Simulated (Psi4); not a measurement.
**SnH4S (Sn(SH)H3): r2SCAN/def2-SV(P) (core potential, sweep point 1)**

Aim: the vertical singlet–triplet gap of SnH4S (Sn(SH)H3) at r2SCAN/def2-SV(P) (core potential, sweep point 1), from 2 runs. Input form: a Python script.

The results are computed with Psi4 1.11.

## 1. The molecule

SnH4S: 6 atoms, total charge 0, spin state singlet. As SMILES, `[H][Sn]([H])([H])[SH]`. Geometry: a GFN2-xTB relaxation, a rough one for these elements and not checked as a minimum.

Bond lengths: Sn1–S2 2.389 Å, S2–H3 1.324 Å, Sn1–H4 1.663 Å, Sn1–H5 1.673 Å, Sn1–H6 1.676 Å. Angles: Sn1–S2–H3 95.6°, S2–Sn1–H4 106.7°, S2–Sn1–H5 110.6°, S2–Sn1–H6 110.3°, H4–Sn1–H5 110.1°, H4–Sn1–H6 110.0°, H5–Sn1–H6 109.1°.

## 2. The energy at r2SCAN/def2-SV(P) (core potential, sweep point 1)

Input file calc.py:

```python
import psi4

psi4.set_memory('1600 MB')
psi4.set_num_threads(1)
psi4.set_output_file('psi4.out', False)

geom = psi4.geometry("""
0 1
Sn     0.200320    -0.012540    -0.547580
S      0.253630     0.008640     1.840730
H     -1.059420     0.065470     1.998090
H      1.781600    -0.013620    -1.062170
H     -0.593590     1.340570    -1.129870
H     -0.582540    -1.388520    -1.099190
units angstrom
symmetry c1
""")

psi4.set_options({
    'puream': True,
    'scf_type': 'pk',
    'dft_radial_points': 99,
    'dft_spherical_points': 590,
})

energy_value, wavefunction = psi4.energy("r2scan/def2-SV(P)", return_wfn=True)
print('E =', round(energy_value, 9))
for k, v in sorted(psi4.core.scalar_variables().items()):
    print(f'{k:45s} {v:18.10f}')
```

Launch:

```sh
python calc.py
```

psi4.out, shortened:

```text
[...]
    !!!  WARNING: ECP capability is in beta. Please check occupations closely.  !!!
[...]
  Running in c1 symmetry.
[...]
  Nuclear repulsion =  117.999332221613912
[...]
  Multiplicity = 1
[...]
  Nalpha       = 21
  Nbeta        = 21
[...]
    Number of basis functions: 52
[...]
   @RKS iter   1:  -614.71665238507012   -1.15895e+00   6.84298e-03 ADIIS/DIIS
[...]
   @RKS iter   8:  -614.79577331711187   -2.44435e-08   3.47288e-07 DIIS
[...]
    Orbital Energies [Eh]
    ---------------------
    Doubly Occupied:
       1A    -88.512305     2A     -7.848457     3A     -5.798992
       4A     -5.795922     5A     -5.789095     6A     -5.057046
       7A     -3.398006     8A     -3.395161     9A     -3.394456
      10A     -0.987612    11A     -0.986121    12A     -0.985225
      13A     -0.980517    14A     -0.980293    15A     -0.685849
      16A     -0.496823    17A     -0.381711    18A     -0.318135
      19A     -0.314884    20A     -0.289487    21A     -0.227726
[...]
  @RKS Final Energy:  -614.79577331711187
   => Energetics <=
    Nuclear Repulsion Energy =            117.9993322216139120
    One-Electron Energy =               -1163.7169262795696341
    Two-Electron Energy =                 476.2012488801012182
    DFT Exchange-Correlation Energy =     -45.2794281392574760
    Empirical Dispersion Energy =           0.0000000000000000
    VV10 Nonlocal Energy =                  0.0000000000000000
    Total Energy =                       -614.7957733171118662
[...]
 Multipole Moments:
 ------------------------------------------------------------------------------------
     Multipole            Electronic (a.u.)      Nuclear  (a.u.)        Total (a.u.)
 ------------------------------------------------------------------------------------
 L = 1.  Multiply by 2.5417464519 to convert [e a0] to [Debye]
 Dipole X            :          0.6081433           -0.9838594           -0.3757161
 Dipole Y            :         -0.3529161            0.3700794            0.0171633
 Dipole Z            :        -35.0626145           34.5741489           -0.4884656
 Magnitude           :                                                    0.6164866
[...]
```

On the terminal:

```text
E = -614.795773317
CURRENT ENERGY                                   -614.7957733171
CURRENT REFERENCE ENERGY                         -614.7957733171
DD SOLVATION ENERGY                                 0.0000000000
DFT FUNCTIONAL TOTAL ENERGY                      -614.7957733171
DFT TOTAL ENERGY                                 -614.7957733171
DFT VV10 ENERGY                                     0.0000000000
DFT XC ENERGY                                     -45.2794281393
GRID ELECTRONS ALPHA                               20.9999997095
GRID ELECTRONS BETA                                20.9999997095
GRID ELECTRONS TOTAL                               41.9999994191
NUCLEAR REPULSION ENERGY                          117.9993322216
ONE-ELECTRON ENERGY                             -1163.7169262796
PCM POLARIZATION ENERGY                             0.0000000000
PE ENERGY                                           0.0000000000
SCF ITERATION ENERGY                             -614.7957733171
SCF ITERATIONS                                      8.0000000000
SCF TOTAL ENERGY                                 -614.7957733171
TWO-ELECTRON ENERGY                               476.2012488801
XC GRID RADIAL POINTS                              99.0000000000
XC GRID SPHERICAL POINTS                          590.0000000000
XC GRID TOTAL POINTS                           332648.0000000000
```

Wall time 13 s (1 thread of Intel Xeon Platinum 8488C (Sapphire Rapids), shared host); peak memory 0.81 GiB.

## 3. The triplet, same level

Input file calc.py:

```python
import psi4

psi4.set_memory('1600 MB')
psi4.set_num_threads(1)
psi4.set_output_file('h4ssn.out', False)

mol = psi4.geometry("""
0 3
Sn     0.200320    -0.012540    -0.547580
S      0.253630     0.008640     1.840730
H     -1.059420     0.065470     1.998090
H      1.781600    -0.013620    -1.062170
H     -0.593590     1.340570    -1.129870
H     -0.582540    -1.388520    -1.099190
units angstrom
symmetry c1
""")

options = {'basis': 'def2-SV(P)', 'reference': 'uks', 'puream': True, 'scf_type': 'pk', 'dft_radial_points': 99, 'dft_spherical_points': 590, 'maxiter': 150}
psi4.set_options(options)

result, w = psi4.energy("r2scan", molecule=mol, return_wfn=True)
print('E =', round(result, 9))
```

Launch:

```sh
python calc.py
```

h4ssn.out, shortened:

```text
[...]
    !!!  WARNING: ECP capability is in beta. Please check occupations closely.  !!!
[...]
  Running in c1 symmetry.
[...]
  Nuclear repulsion =  117.999332221613912
[...]
  Multiplicity = 3
[...]
  Nalpha       = 22
  Nbeta        = 20
[...]
    Number of basis functions: 52
[...]
   @UKS iter   1:  -614.47774724065573   -9.20042e-01   7.69408e-03 ADIIS/DIIS
[...]
   @UKS iter  12:  -614.60845515346728   -5.29189e-09   6.15290e-07 DIIS
[...]
   @S^2 Observed:                2.007070594E+00
[...]
    Orbital Energies [Eh]
    ---------------------
    Alpha Occupied:
       1A    -88.583102     2A     -7.920159     3A     -5.874532
       4A     -5.868005     5A     -5.862387     6A     -5.024048
       7A     -3.365073     8A     -3.362840     9A     -3.360666
      10A     -0.957222    11A     -0.956392    12A     -0.953666
      13A     -0.949477    14A     -0.948607    15A     -0.761194
      16A     -0.496992    17A     -0.432174    18A     -0.351750
      19A     -0.332323    20A     -0.299828    21A     -0.299757
      22A     -0.064396
    Alpha Virtual:
      23A     -0.020966    24A      0.025136    25A      0.027661
[...]
  @UKS Final Energy:  -614.60845515346728
   => Energetics <=
    Nuclear Repulsion Energy =            117.9993322216139120
    One-Electron Energy =               -1163.1754279702136046
    Two-Electron Energy =                 475.8113230536462197
    DFT Exchange-Correlation Energy =     -45.2436824585137742
    Empirical Dispersion Energy =           0.0000000000000000
    VV10 Nonlocal Energy =                  0.0000000000000000
    Total Energy =                       -614.6084551534672755
[...]
 Multipole Moments:
 ------------------------------------------------------------------------------------
     Multipole            Electronic (a.u.)      Nuclear  (a.u.)        Total (a.u.)
 ------------------------------------------------------------------------------------
 L = 1.  Multiply by 2.5417464519 to convert [e a0] to [Debye]
 Dipole X            :          0.6483556           -0.9838594           -0.3355038
 Dipole Y            :         -0.3508065            0.3700794            0.0192730
 Dipole Z            :        -33.5272320           34.5741489            1.0469169
 Magnitude           :                                                    1.0995314
[...]
```

The script printed:

```text
E = -614.608455153
```

Run time: 24 s. Hardware: 1 thread of Intel Xeon Platinum 8488C (Sapphire Rapids), shared host; peak memory 0.81 GiB.

## 4. Summary of results

Level: r2SCAN/def2-SV(P) (core potential, sweep point 1).

| quantity | value |
| --- | --- |
| singlet: total energy | -614.79577 Eh |
| singlet: dipole moment | 1.57 D |
| singlet: HOMO energy | -6.20 eV |
| singlet: LUMO energy | -0.80 eV |
| singlet: HOMO–LUMO gap | 5.40 eV |
| triplet: total energy | -614.60846 Eh |
| triplet: dipole moment | 2.79 D |
| triplet: HOMO energy (highest over α and β) | -1.75 eV |
| triplet: ⟨S²⟩ | 2.007 |
| vertical energy of the triplet above the singlet | 5.097 eV |

At this shape the triplet lies 5.10 eV (492 kJ/mol) above the singlet.
